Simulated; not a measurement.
# PbSe: band gap under strain

Aim: follow the gap of PbSe built on the rocksalt prototype through these states: +4.7 % equal strain in all directions; -3.1 % shear in the xy plane; +3.3 % biaxial strain in x and y, z held. The table at the end shows which levels were run.

Program: an electronic-structure code. PAW datasets, plane waves. (Simulation; spin polarisation is off.)

**1. The structure to begin with**

The unstrained cell was relaxed with r2SCAN; in each strained cell the atoms were relaxed again with r2SCAN. Names of k-points are those of the unstrained zone, where strain can split equivalent points. First state: +4.7 % equal strain in all directions.

It is cubic, Fm-3m (No. 225); a = 6.470 Å in the conventional setting, 33.85 Å³ an atom. Around Pb lie 6 Se at 3.23 Å; around Se lie 6 Pb at 3.23 Å.

Coordinates:

Space group Fm-3m (No. 225). a = 6.470 Å, b = 6.470 Å, c = 6.470 Å, α = 90.00°, β = 90.00°, γ = 90.00°
```json
{"atom": "Pb", "site": "4a", "symmetry": "m-3m", "x": "0.0000", "y": "0.0000", "z": "0.0000"}
{"atom": "Se", "site": "4b", "symmetry": "m-3m", "x": "0.5000", "y": "0.0000", "z": "0.0000"}
```

**2. +4.7 % equal strain in all directions: PBE**

Input file input.yaml:

```yaml
crystal:
  lattice:
    - [0.0, 3.2347978352, 3.2347978352]
    - [3.2347978352, 0.0, 3.2347978352]
    - [3.2347978352, 3.2347978352, 0.0]
  atoms:
    - { symbol: Pb, position: [0.0, 0.0, 0.0] }
    - { symbol: Se, position: [0.5, 0.5, 0.5] }
kpoints:
  mp_grid: { grid: [8, 8, 8] }
  band_path:
    path:
      - [0.0, 0.0, 0.0]
      - [0.5, 0.0, 0.5]
      - [0.625, 0.25, 0.625]
      - [0.375, 0.375, 0.75]
      - [0.5, 0.5, 0.5]
      - [0.5, 0.25, 0.75]
    npoints: 1
hamiltonian:
  xc: pbe
scf:
  occupations: { method: fermi_dirac, width: 0.02 }
  n_extra_bands: 4
output:
  forces: true
  stress: true
  eigenvalues: true
```

Log:

```text
Warning: RAYON_NUM_THREADS=4 ignored (pool sized by the plan → 4); use --threads N
scf.n_extra_bands = 4 over 15 filled bands (N_el = 30.0): the run solves 19 bands
Engine: dft, aarch64-unknown-linux-gnu
Pseudopotentials: kind: paw
Pseudopotential: Pb, paw, valence charge 14, recommended cutoff 420 eV (normal), Pb.paw
Pseudopotential: Se, paw, valence charge 16, recommended cutoff 420 eV (normal), Se.paw
Functional definition: PBE
  parameter kappa = 0.804
  parameter beta = 0.06672455060314922
  exchange = pbe_x(kappa = kappa, mu = beta*pi^2/3)
  correlation = pbe_c(beta = beta)
Crystal: 2 atoms, lattice volume = 67.697 Å³
Basis set: ecut = 420 eV, 1363 PW (Γ), exchange–correlation on 64×64×64 points (8 copies of the dense FFT grid, shifted against one another)
Bands: 19, of which v1, the nominal top of the filled ones, is band 15 counted from 1 (14 counted from 0)
Symmetry: 48 space group operations
Space group: Fm-3m (ITA 225), of the structure as read, at distance tolerance 4.1e-5 Å
k-points: 29 of 512
Non-local potential: Pb, projectors of the file, l = 0: 2, l = 1: 2, l = 2: 2, l = 3: 2
Non-local potential: Se, projectors of the file, l = 0: 2, l = 1: 2, l = 2: 3, l = 3: 1
PAW form: soft (Blöchl's): semilocal exchange-correlation on the pseudo side does not see the compensation charge
PAW one-centre angular grid: Pb, 590 points (default); XC on 64 Gauss nodes
PAW one-centre angular grid: Se, 590 points (default); XC on 64 Gauss nodes
Initial density: superposition of atomic densities (neutral atoms: chi_scale 0, normalization atom), corrected by the library's trained network
Initial wavefunctions: pseudopotential atomic-orbital guess
Functional: x = pbe(κ = 0.804, μ = 0.2195149727645171), c = pbe(β = 0.06672455060314922)
SCF iter   1: F=—  HF=-17376.511074 eV  |F-HF|=—  |Δ(HF+E_count)|=         —  Δρ=7.26e-4  dr2=6.50e-4  ethr=1.77e-3  ⟨swp⟩=6.6  Hψ=2637  notcnv=0
preconditioner: auto → none  [insulator: Δε(μ)=0.725 eV  Ē_g=14.825 eV  σ=0.020 eV  W_gap=1.00  n_scr=14 (ndim 8)  ℏωp=20.2 eV  f_vac=0.041  D(μ)=0.00/eV (n_scr^D=0)  ε∞_Penn≈2.9]
SCF iter   2: F=—  HF=-17376.510093 eV  |F-HF|=—  |Δ(HF+E_count)|=   9.81e-4  Δρ=4.56e-4  dr2=1.53e-4  ethr=2.17e-6  ⟨swp⟩=2.0  Hψ=1184  notcnv=0
SCF iter   3: F=—  HF=-17376.510064 eV  |F-HF|=—  |Δ(HF+E_count)|=   2.92e-5  Δρ=2.06e-4  dr2=1.38e-5  ethr=5.09e-7  ⟨swp⟩=2.0  Hψ=696  notcnv=0
SCF iter   4: F=—  HF=-17376.510083 eV  |F-HF|=—  |Δ(HF+E_count)|=   1.91e-5  Δρ=7.83e-5  dr2=4.29e-6  ethr=4.61e-8  ⟨swp⟩=2.0  Hψ=841  notcnv=0
SCF iter   5: F=—  HF=-17376.510081 eV  |F-HF|=—  |Δ(HF+E_count)|=   1.42e-6  Δρ=2.67e-5  dr2=5.36e-7  ethr=1.43e-8  ⟨swp⟩=2.0  Hψ=784  notcnv=0
SCF iter   6: F=-17376.510081 eV  HF=-17376.510081 eV  |F-HF|=1.71e-9  |Δ(HF+E_count)|=   1.45e-8  Δρ=1.60e-6  dr2=1.34e-9  ethr=3.33e-10  ⟨swp⟩=5.9  Hψ=2411  notcnv=0
SCF 1 converged in 6 iterations: F = -17376.510081 eV  dr2 = 1.34e-9
NSCF: frozen V_eff on 6 k-points
SCF converged after 6 iterations
Free energy (F): -17376.510081 eV
Harris-Foulkes:  -17376.510081 eV  (|F-HF|=1.71e-9)
Internal energy: -17376.510081 eV  (E = F + TS)
E sigma→0 (E₀):  -17376.510081 eV
Fermi energy:    6.833378 eV
--- Per-component energies (eV) ---
  E_band       = -484.739253
  E_kinetic    = 401.943882
  E_local      = -3789.099420  (includes V_loc(G=0)·N_el)
  E_nonlocal   = -245.851667
  E_hartree    = 1744.577315
  E_xc         = -323.825224
  E_vxc        = -228.814615  (∫ρ·V_xc dr)
  E_paw        = -12314.684657  (= ΣΔE_a)
  E_vpaw       = -112.072369  (= ΣTr[D̂ρ^β])
  E_aug_tail   = -0.000633  (compensation charges beyond the density's cutoff)
  E_ewald      = -2849.569676
  E_smearing   = -0.000000  (= −TS)
  E_closure    = 0.000000  (closes the sum)
  Σ components = -17376.510081   (vs F -17376.510081, Δ=0.00e0)
--- Forces (eV/Å), atoms counted from 1 ---
  atom   1  Pb    -0.00000000    -0.00000000    -0.00000000
  atom   2  Se     0.00000000     0.00000000    -0.00000000
  max |Σ_I F_I| component: 1.25e-30 eV/Å
--- Stress (GPa, compression-positive) ---
       -4.265271       0.000000      -0.000000
        0.000000      -4.265271      -0.000000
       -0.000000      -0.000000      -4.265271
  P = ⅓ Tr σ = -4.2653 GPa (-42.653 kbar)
--- Band table (eV; the first three rows and the last of 29) ---
  k-point 0: bands = ["-40.0771", "-40.0771", "-40.0758", "-40.0758", "-40.0758", "-10.1185", "-10.1185", "-10.1185", "-10.1085", "-10.1085", "-5.8022", "0.0095", "5.3542", "5.3542", "5.3542", "10.8699", "10.8699", "10.8699", "13.3812"]
  k-point 1: bands = ["-40.0770", "-40.0770", "-40.0758", "-40.0758", "-40.0758", "-10.1180", "-10.1171", "-10.1171", "-10.1091", "-10.1091", "-5.7171", "-0.2049", "5.3859", "5.3859", "5.4884", "10.0109", "10.3864", "10.3864", "13.1786"]
  k-point 2: bands = ["-40.0770", "-40.0770", "-40.0758", "-40.0758", "-40.0758", "-10.1174", "-10.1174", "-10.1170", "-10.1067", "-10.1067", "-5.4894", "-0.7171", "5.4785", "5.4785", "5.8041", "8.7258", "9.5077", "9.5077", "13.2931"]
  k-point 28: bands = ["-40.0771", "-40.0770", "-40.0758", "-40.0758", "-40.0757", "-10.1435", "-10.1117", "-10.1117", "-10.1076", "-10.0959", "-4.8749", "-0.9774", "3.4557", "3.4557", "6.0703", "8.5311", "11.2745", "11.2745", "14.0492"]
```

It took 1.6 s on 4 threads of an Arm CPU, shared host; peak memory 0.36 GiB.

Gap with PBE: 0.72 eV, direct (L).

Band energies at the special points (eV, zero at the top of v, the last band that the electrons fill by count):

| point | v−1 | v | c | c+1 |
| --- | --- | --- | --- | --- |
| Γ | -1.12 | -1.12 | 4.39 | 4.39 |
| X | -2.21 | -2.21 | 4.41 | 5.06 |
| U | -1.80 | -1.67 | 3.32 | 3.83 |
| K | -1.80 | -1.67 | 3.32 | 3.83 |
| L | -0.81 | 0.00 | 0.72 | 2.05 |
| W | -3.02 | -0.40 | 2.06 | 4.80 |

**3. +4.7 % equal strain in all directions: r2SCAN**

input.yaml: that of step 2 with these lines changed.

```diff
@@ -20,5 +20,5 @@
 hamiltonian:
-  xc: pbe
+  xc: r2scan
 scf:
-  occupations: { method: fermi_dirac, width: 0.02 }
+  occupations: { method: fixed }
   n_extra_bands: 4
```

Log, shortened:

```text
Warning: RAYON_NUM_THREADS=4 ignored (pool sized by the plan → 4); use --threads N
scf.n_extra_bands = 4 over 15 filled bands (N_el = 30.0): the run solves 19 bands
[...]
[... 1 set-up line as earlier in the session ...]
Pseudopotential: Pb, paw, valence charge 14, recommended cutoff 500 eV (meta_gga), Pb.paw
Pseudopotential: Se, paw, valence charge 16, recommended cutoff 500 eV (meta_gga), Se.paw
Functional definition: r2SCAN
[...]
Crystal: 2 atoms, lattice volume = 67.697 Å³
Basis set: ecut = 500 eV, 1759 PW (Γ), exchange–correlation on 144×144×144 points (64 copies of the dense FFT grid, shifted against one another)
Bands: 19, of which v1, the nominal top of the filled ones, is band 15 counted from 1 (14 counted from 0)
[... 2 set-up lines as earlier in the session ...]
k-points: 29 of 512
[...]
SCF iter   6: F=-17400.170604 eV  HF=-17400.170604 eV  |F-HF|=4.55e-8  |Δ(HF+E_count)|=   8.28e-7  Δρ=1.37e-5  dr2=6.83e-8  dr2_τ=2.03e-9  ethr=3.33e-10  ⟨swp⟩=5.8  Hψ=3092  notcnv=0
[...]
NSCF: frozen V_eff on 6 k-points
SCF converged after 6 iterations
Free energy (F): -17400.170604 eV
[...]
E sigma→0 (E₀):  -17400.170604 eV
Fermi energy:    6.281536 eV
[...]
--- Forces (eV/Å), atoms counted from 1 ---
  atom   1  Pb    -0.00000000     0.00000000    -0.00000000
  atom   2  Se     0.00000000    -0.00000000    -0.00000000
[...]
--- Stress (GPa, compression-positive) ---
       -5.249847       0.000000       0.000000
        0.000000      -5.249847      -0.000000
        0.000000       0.000000      -5.249847
  P = ⅓ Tr σ = -5.2498 GPa (-52.498 kbar)
--- Band table (eV; the first three rows and the last of 29) ---
  k-point 0: bands = ["-41.0270", "-41.0270", "-41.0248", "-41.0248", "-41.0248", "-10.9658", "-10.9658", "-10.9658", "-10.9517", "-10.9517", "-6.4669", "-0.2403", "5.0742", "5.0742", "5.0742", "11.0086", "11.0086", "11.0086", "13.6450"]
[...]
```

Wall time 3.3 s (4 threads of an Arm CPU, shared host); peak memory 0.56 GiB.

The r2SCAN gap is 1.02 eV, direct at L.

Stress along x, y, z: -5.25, -5.25, -5.25 GPa (compression positive).

**4. +4.7 % equal strain in all directions: HSE06**

input.yaml: that of step 3 with these lines changed.

```diff
@@ -9,3 +9,3 @@
 kpoints:
-  mp_grid: { grid: [8, 8, 8] }
+  mp_grid: { grid: [6, 6, 6] }
   band_path:
@@ -20,3 +20,3 @@
 hamiltonian:
-  xc: r2scan
+  xc: hse06
 scf:
```

Log, shortened:

```text
Warning: output.stress: scf.convergence.dr2_threshold = 1e-7 eV (the SCF's general default) is looser than the 2e-10 eV advised for a printed stress (1e-10 eV for each atom of the cell: 2). What an SCF threshold leaves in a stress goes as its square root, and in the free energy as the [...]
Warning: output.stress: scf.exx.energy_threshold = 1e-6 eV is looser than the 2e-8 eV advised for a stress under a hybrid functional (1e-8 eV for each atom of the cell: 2). Every SCF of the exchange loop can meet its threshold on dr2 while the loop round them stops early: no threshold on [...]
Warning: RAYON_NUM_THREADS=4 ignored (pool sized by the plan → 4); use --threads N
scf.n_extra_bands = 4 over 15 filled bands (N_el = 30.0): the run solves 19 bands
[...]
[... 3 set-up lines as earlier in the session ...]
Functional definition: HSE06
[...]
davidson cushion auto → on  (no smearing: the cushion is to keep the highest requested band from converging to the state above it; pin scf.eigensolver.cushion to override)
[...]
hybrid outer 2: dexx = +3.904e-7 eV, tail = 1.56e-8 eV, Δε = 2.37e-3 eV (about 7.36e-5 eV left of the loop's levels)
NSCF: frozen V_eff on 6 k-points
hybrid SCF converged: 2 outer / 12 inner (+2 warm-up), last move |dexx| = 3.90e-7 eV, tail = 1.56e-8 eV
Stability not checked: this state was not tested for a lower state beside it, because the functional holds exact exchange (a hybrid, or Hartree-Fock), whose exchange loop this test does not read (fock_operator; see scf.lower_state_search)
Free energy (F): -17381.577695 eV
Frozen-core exchange: fock
[...]
E sigma→0 (E₀):  -17381.577695 eV
Fermi energy:    6.137575 eV
[...]
--- Forces (eV/Å), atoms counted from 1 ---
  atom   1  Pb    -0.00000000     0.00000000    -0.00000000
  atom   2  Se    -0.00000000     0.00000000     0.00000000
[...]
--- Stress (GPa, compression-positive) ---
       -5.284074       0.000000       0.000000
        0.000000      -5.284074      -0.000000
        0.000000      -0.000000      -5.284074
  P = ⅓ Tr σ = -5.2841 GPa (-52.841 kbar)
--- Band table (eV; the first three rows and the last of 16) ---
  k-point 0: bands = ["-44.2241", "-44.2241", "-44.2221", "-44.2221", "-44.2221", "-12.2349", "-12.2349", "-12.2349", "-12.2332", "-12.2332", "-7.4115", "-0.6629", "4.8051", "4.8051", "4.8051", "11.3198", "11.3198", "11.3198", "13.7161"]
[...]
```

It took 51 s on 4 threads of an Arm CPU, shared host; peak memory 2 GiB.

The HSE06 gap is 1.19 eV, direct at L.

**5. -3.1 % shear in the xy plane: PBE**

Space group Immm (No. 71), orthorhombic; a = 4.299 Å, b = 4.437 Å, c = 6.177 Å in the conventional setting, 29.46 Å³ an atom. Near Pb stand 6 Se at 3.09 Å; near Se stand 6 Pb at 3.09 Å.

Input file input.yaml:

```yaml
crystal:
  lattice:
    - [-0.04864706, 3.0887022202, 3.0887022202]
    - [3.0887022202, -0.04864706, 3.0887022202]
    - [3.0400551602, 3.0400551602, 0.0]
  atoms:
    - { symbol: Pb, position: [0.0, 0.0, 0.0] }
    - { symbol: Se, position: [0.5, 0.5, 0.5] }
kpoints:
  mp_grid: { grid: [8, 8, 8] }
  band_path:
    path:
      - [0.0, 0.0, 0.0]
      - [0.5, 0.0, 0.5]
      - [0.625, 0.25, 0.625]
      - [0.375, 0.375, 0.75]
      - [0.5, 0.5, 0.5]
      - [0.5, 0.25, 0.75]
    npoints: 1
hamiltonian:
  xc: pbe
scf:
  occupations: { method: fermi_dirac, width: 0.02 }
  n_extra_bands: 4
output:
  forces: true
  stress: true
  eigenvalues: true
```

Log:

```text
Warning: RAYON_NUM_THREADS=4 ignored (pool sized by the plan → 4); use --threads N
scf.n_extra_bands = 4 over 15 filled bands (N_el = 30.0): the run solves 19 bands
[... 9 set-up lines as earlier in the session ...]
Crystal: 2 atoms, lattice volume = 58.918 Å³
Basis set: ecut = 420 eV, 1163 PW (Γ), exchange–correlation on 60×60×60 points (8 copies of the dense FFT grid, shifted against one another)
Bands: 19, of which v1, the nominal top of the filled ones, is band 15 counted from 1 (14 counted from 0)
Symmetry: 8 space group operations
Space group: Immm (ITA 71), of the structure as read, at distance tolerance 3.9e-5 Å
k-points: 95 of 512
[... 8 set-up lines as earlier in the session ...]
SCF iter   1: F=—  HF=-17376.617081 eV  |F-HF|=—  |Δ(HF+E_count)|=         —  Δρ=6.15e-4  dr2=2.43e-4  ethr=1.77e-3  ⟨swp⟩=6.4  Hψ=8781  notcnv=0
preconditioner: auto → none  [insulator: Δε(μ)=0.234 eV  Ē_g=15.234 eV  σ=0.020 eV  W_gap=0.99  n_scr=14 (ndim 8)  ℏωp=21.6 eV  f_vac=0.023  D(μ)=0.00/eV (n_scr^D=0)  ε∞_Penn≈3.0]
SCF iter   2: F=—  HF=-17376.616403 eV  |F-HF|=—  |Δ(HF+E_count)|=   6.78e-4  Δρ=3.74e-4  dr2=4.50e-5  ethr=8.10e-7  ⟨swp⟩=2.5  Hψ=4289  notcnv=0
SCF iter   3: F=—  HF=-17376.616408 eV  |F-HF|=—  |Δ(HF+E_count)|=   4.93e-6  Δρ=1.88e-4  dr2=1.10e-5  ethr=1.50e-7  ⟨swp⟩=2.0  Hψ=3230  notcnv=0
SCF iter   4: F=—  HF=-17376.616426 eV  |F-HF|=—  |Δ(HF+E_count)|=   1.75e-5  Δρ=7.20e-5  dr2=4.06e-6  ethr=3.67e-8  ⟨swp⟩=2.1  Hψ=2796  notcnv=0
SCF iter   5: F=—  HF=-17376.616424 eV  |F-HF|=—  |Δ(HF+E_count)|=   1.69e-6  Δρ=2.08e-5  dr2=2.80e-7  ethr=1.35e-8  ⟨swp⟩=2.0  Hψ=2736  notcnv=0
SCF iter   6: F=-17376.616424 eV  HF=-17376.616424 eV  |F-HF|=3.19e-9  |Δ(HF+E_count)|=   9.58e-8  Δρ=3.09e-6  dr2=3.29e-9  ethr=3.33e-10  ⟨swp⟩=5.8  Hψ=8430  notcnv=0
SCF 1 converged in 6 iterations: F = -17376.616424 eV  dr2 = 3.29e-9
NSCF: frozen V_eff on 6 k-points
SCF converged after 6 iterations
Free energy (F): -17376.616424 eV
Harris-Foulkes:  -17376.616424 eV  (|F-HF|=3.19e-9)
Internal energy: -17376.616417 eV  (E = F + TS)
E sigma→0 (E₀):  -17376.616421 eV
Entropy (-TS):   -0.000007 eV (-0.003 meV/atom)
Fermi energy:    8.753976 eV
--- Per-component energies (eV) ---
  E_band       = -435.413320
  E_kinetic    = 405.462629
  E_local      = -3570.559651  (includes V_loc(G=0)·N_el)
  E_nonlocal   = -245.931092
  E_hartree    = 1659.328694
  E_xc         = -325.487245
  E_vxc        = -231.077013  (∫ρ·V_xc dr)
  E_paw        = -12314.659759  (= ΣΔE_a)
  E_vpaw       = -111.961384  (= ΣTr[D̂ρ^β])
  E_aug_tail   = -0.000555  (compensation charges beyond the density's cutoff)
  E_ewald      = -2984.769439
  E_smearing   = -0.000007  (= −TS)
  E_closure    = 0.000000  (closes the sum)
  Σ components = -17376.616424   (vs F -17376.616424, Δ=0.00e0)
--- Forces (eV/Å), atoms counted from 1 ---
  atom   1  Pb     0.00000000     0.00000000    -0.00000000
  atom   2  Se    -0.00000000     0.00000000     0.00000000
  max |Σ_I F_I| component: 9.47e-30 eV/Å
--- Stress (GPa, compression-positive) ---
        0.955018       0.541354      -0.000000
        0.541354       0.955018      -0.000000
        0.000000      -0.000000       0.932629
  P = ⅓ Tr σ = 0.9476 GPa (9.476 kbar)
--- Band table (eV; the first three rows and the last of 95) ---
  k-point 0: bands = ["-38.5226", "-38.5209", "-38.5201", "-38.5156", "-38.5153", "-8.2156", "-8.2119", "-8.2090", "-8.2053", "-8.2009", "-4.7760", "2.2481", "6.7160", "6.8321", "6.9589", "13.2228", "13.2377", "13.2779", "14.9744"]
  k-point 1: bands = ["-38.5226", "-38.5209", "-38.5201", "-38.5156", "-38.5153", "-8.2134", "-8.2097", "-8.2093", "-8.2036", "-8.2036", "-4.6615", "1.9056", "6.7594", "6.9003", "7.1454", "12.1903", "12.5862", "12.5974", "15.0136"]
  k-point 2: bands = ["-38.5226", "-38.5209", "-38.5201", "-38.5156", "-38.5152", "-8.2180", "-8.2153", "-8.2080", "-8.1978", "-8.1932", "-4.3486", "1.1260", "6.8868", "7.0046", "7.5997", "10.7009", "11.4649", "11.4969", "15.1568"]
  k-point 94: bands = ["-38.5227", "-38.5208", "-38.5201", "-38.5157", "-38.5152", "-8.3154", "-8.2270", "-8.1883", "-8.1736", "-8.1672", "-3.4458", "1.2602", "3.8339", "5.3806", "5.6786", "12.4143", "14.0694", "14.1376", "14.5175"]
```

Run time: 2.5 s. Hardware: 4 threads of an Arm CPU, shared host; peak memory 0.41 GiB.

Gap with PBE: 0.23 eV, valence top at (0.00, -0.50, 0.00), conduction bottom at L. Least direct gap: 0.36 eV.

Levels at the named points, in eV from the top of band v (v: the last filled band by count, c: the next):

| point | v−1 | v | c | c+1 |
| --- | --- | --- | --- | --- |
| Γ | -1.81 | -1.68 | 4.58 | 4.60 |
| X | -3.11 | -3.11 | 3.77 | 5.38 |
| U | -2.62 | -2.33 | 3.32 | 3.91 |
| K | -2.75 | -2.33 | 3.24 | 3.89 |
| L | -1.42 | -0.13 | 0.23 | 1.59 |
| W | -4.07 | -0.79 | 1.86 | 4.88 |

**6. -3.1 % shear in the xy plane: r2SCAN**

input.yaml: that of step 5 with these lines changed.

```diff
@@ -20,5 +20,5 @@
 hamiltonian:
-  xc: pbe
+  xc: r2scan
 scf:
-  occupations: { method: fermi_dirac, width: 0.02 }
+  occupations: { method: fixed }
   n_extra_bands: 4
```

Log, shortened:

```text
Warning: RAYON_NUM_THREADS=4 ignored (pool sized by the plan → 4); use --threads N
scf.n_extra_bands = 4 over 15 filled bands (N_el = 30.0): the run solves 19 bands
[...]
[... 4 set-up lines as earlier in the session ...]
[...]
Crystal: 2 atoms, lattice volume = 58.918 Å³
Basis set: ecut = 500 eV, 1461 PW (Γ), exchange–correlation on 128×128×128 points (64 copies of the dense FFT grid, shifted against one another)
Bands: 19, of which v1, the nominal top of the filled ones, is band 15 counted from 1 (14 counted from 0)
[... 2 set-up lines as earlier in the session ...]
k-points: 95 of 512
[...]
SCF iter   6: F=-17400.329852 eV  HF=-17400.329852 eV  |F-HF|=3.40e-8  |Δ(HF+E_count)|=   2.55e-7  Δρ=1.49e-5  dr2=6.09e-8  dr2_τ=2.25e-9  ethr=3.33e-10  ⟨swp⟩=7.2  Hψ=9893  notcnv=0
[...]
NSCF: frozen V_eff on 6 k-points
SCF converged after 6 iterations
Free energy (F): -17400.329852 eV
[...]
E sigma→0 (E₀):  -17400.329852 eV
Fermi energy:    8.489745 eV
[...]
--- Forces (eV/Å), atoms counted from 1 ---
  atom   1  Pb     0.00000000     0.00000000    -0.00000000
  atom   2  Se    -0.00000000     0.00000000     0.00000000
[...]
--- Stress (GPa, compression-positive) ---
        0.016267       0.576818      -0.000000
        0.576818       0.016267      -0.000000
       -0.000000      -0.000000      -0.007891
  P = ⅓ Tr σ = 0.0082 GPa (0.082 kbar)
--- Band table (eV; the first three rows and the last of 95) ---
  k-point 0: bands = ["-39.4773", "-39.4752", "-39.4748", "-39.4699", "-39.4691", "-9.0402", "-9.0374", "-9.0341", "-9.0266", "-9.0230", "-5.4701", "2.0507", "6.4146", "6.5333", "6.6632", "13.3868", "13.4090", "13.4574", "15.2525"]
[...]
```

It took 6 s on 4 threads of an Arm CPU, shared host; peak memory 0.56 GiB.

Gap with r2SCAN: 0.51 eV, valence top at (0.00, -0.50, 0.00), conduction bottom at L. Least direct gap: 0.64 eV.

Stress along x, y, z: 0.02, 0.02, -0.01 GPa (compression positive); off the diagonal xy, xz, yz: 0.58, 0.00, 0.00 GPa.

[end of part 1 of 2]
